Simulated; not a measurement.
**Zn3Se2S: one candidate of a structure search**

Aim: relax a trial structure of Zn3Se2S and see where it ends.

Computed with an electronic-structure code (DFT PBE, scalar-relativistic, plane waves, PAW, unless a step's input says otherwise).

### 1 The starting structure

The structure is hexagonal, space group P6_3mc (No. 186). Conventional cell: a = 3.881 Å, b = 3.881 Å, c = 19.028 Å, α = 90.00°, β = 90.00°, γ = 120.00°. Around Zn (site symmetry 3m) lie 4 Se at 2.38 Å. Around Zn (site symmetry 3m) lie 3 Se at 2.38 Å and 1 S at 2.38 Å. Zn (site symmetry 3m) is surrounded by 3 S at 2.38 Å and 1 Se at 2.38 Å. Se (site symmetry 3m) is surrounded by 4 Zn at 2.38 Å. S (site symmetry 3m) is surrounded by 4 Zn at 2.38 Å.

As a file:

```cif
data_structure
_symmetry_space_group_name_H-M 'P6_3mc'
_symmetry_Int_Tables_number 186
_cell_length_a 3.8809
_cell_length_b 3.8809
_cell_length_c 19.0279
_cell_angle_alpha 90.000
_cell_angle_beta 90.000
_cell_angle_gamma 120.000
_cell_volume 248.19
loop_
_atom_site_label
_atom_site_type_symbol
_atom_site_symmetry_multiplicity
_atom_site_Wyckoff_symbol
_atom_site_fract_x
_atom_site_fract_y
_atom_site_fract_z
_atom_site_occupancy
Zn1 Zn 2 a 0.00000 0.00000 0.00000 1
Zn2 Zn 2 b 0.33333 0.66667 0.16667 1
Zn3 Zn 2 b 0.66667 0.33333 0.33333 1
Se1 Se 2 a 0.00000 0.00000 0.12500 1
Se2 Se 2 b 0.66667 0.33333 0.45833 1
S1 S 2 b 0.33333 0.66667 0.29167 1
```

The start is an ordering of an alloy on its end members' structure types: elements ordered on the sites of the ZnS type, S/Se on S (P6_3mc, No. 186).

### 2 The guess as it stands, on a coarse mesh

The input, input.yaml:

```yaml
crystal:
  lattice:
    - [3.88091743, 0.0, 0.0]
    - [-1.94045871, 3.36097308, 0.0]
    - [0.0, 0.0, 19.02788413]
  atoms:
    - { symbol: Zn, position: [0.0, 0.0, 0.0] }
    - { symbol: Zn, position: [0.0, 0.0, 0.5] }
    - { symbol: Zn, position: [0.33333333, 0.66666667, 0.16666999] }
    - { symbol: Zn, position: [0.66666667, 0.33333333, 0.66666999] }
    - { symbol: Zn, position: [0.66666667, 0.33333333, 0.33333001] }
    - { symbol: Zn, position: [0.33333333, 0.66666667, 0.83333001] }
    - { symbol: Se, position: [0.0, 0.0, 0.125] }
    - { symbol: Se, position: [0.0, 0.0, 0.625] }
    - { symbol: Se, position: [0.66666667, 0.33333333, 0.45833001] }
    - { symbol: Se, position: [0.33333333, 0.66666667, 0.95833001] }
    - { symbol: S, position: [0.33333333, 0.66666667, 0.29166999] }
    - { symbol: S, position: [0.66666667, 0.33333333, 0.79166999] }
basis:
  ecutwfc: 420
kpoints:
  mp_grid: { grid: [6, 6, 1] }
hamiltonian:
  xc: pbe
scf:
  occupations: { method: gaussian, width: 0.1 }
  lower_state_search: "off"
output:
  forces: true
  stress: true
  eigenvalues: true
```

Started as:

```
dft run input.yaml --threads 1 --pin off --max-ram 2560MiB --backend cpu --events-out ev --progress --plain --runs-dir out
```

The log of the run, shortened:

```text
[...]
SCF converged after 8 iterations
Free energy (F): -43602.954389 eV
[...]
E sigma→0 (E₀):  -43602.954389 eV
Fermi energy:    8.086387 eV
[...]
--- Forces (eV/Å), atoms counted from 1 ---
  atom   1  Zn    -0.00000000     0.00000000    -0.01998197
  atom   2  Zn     0.00000000    -0.00000000    -0.01998197
  atom   3  Zn     0.00000000    -0.00000000     0.72914358
  atom   4  Zn    -0.00000000     0.00000000     0.72914358
  atom   5  Zn     0.00000000    -0.00000000    -0.67515964
  atom   6  Zn    -0.00000000     0.00000000    -0.67515964
  atom   7  Se    -0.00000000     0.00000000     0.14947760
  atom   8  Se     0.00000000    -0.00000000     0.14947760
[...]
--- Stress (GPa, compression-positive) ---
        6.044558      -0.000000      -0.000000
        0.000000       6.044558      -0.000000
       -0.000000      -0.000000       6.030267
  P = ⅓ Tr σ = 6.0398 GPa (60.398 kbar)
--- Band table (eV; the first three rows and the last of 7) ---
[...]
```

Wall time 20 s (1 thread of AMD EPYC 7R43 (Zen 3), shared host); peak memory 0.57 GiB.

From the probe: pressure 6.0 GPa, largest force 0.73 eV/Å, gap on this mesh 1.73 eV. A cheap, loose relaxation comes first.

(Continued in part 2 of 3.)
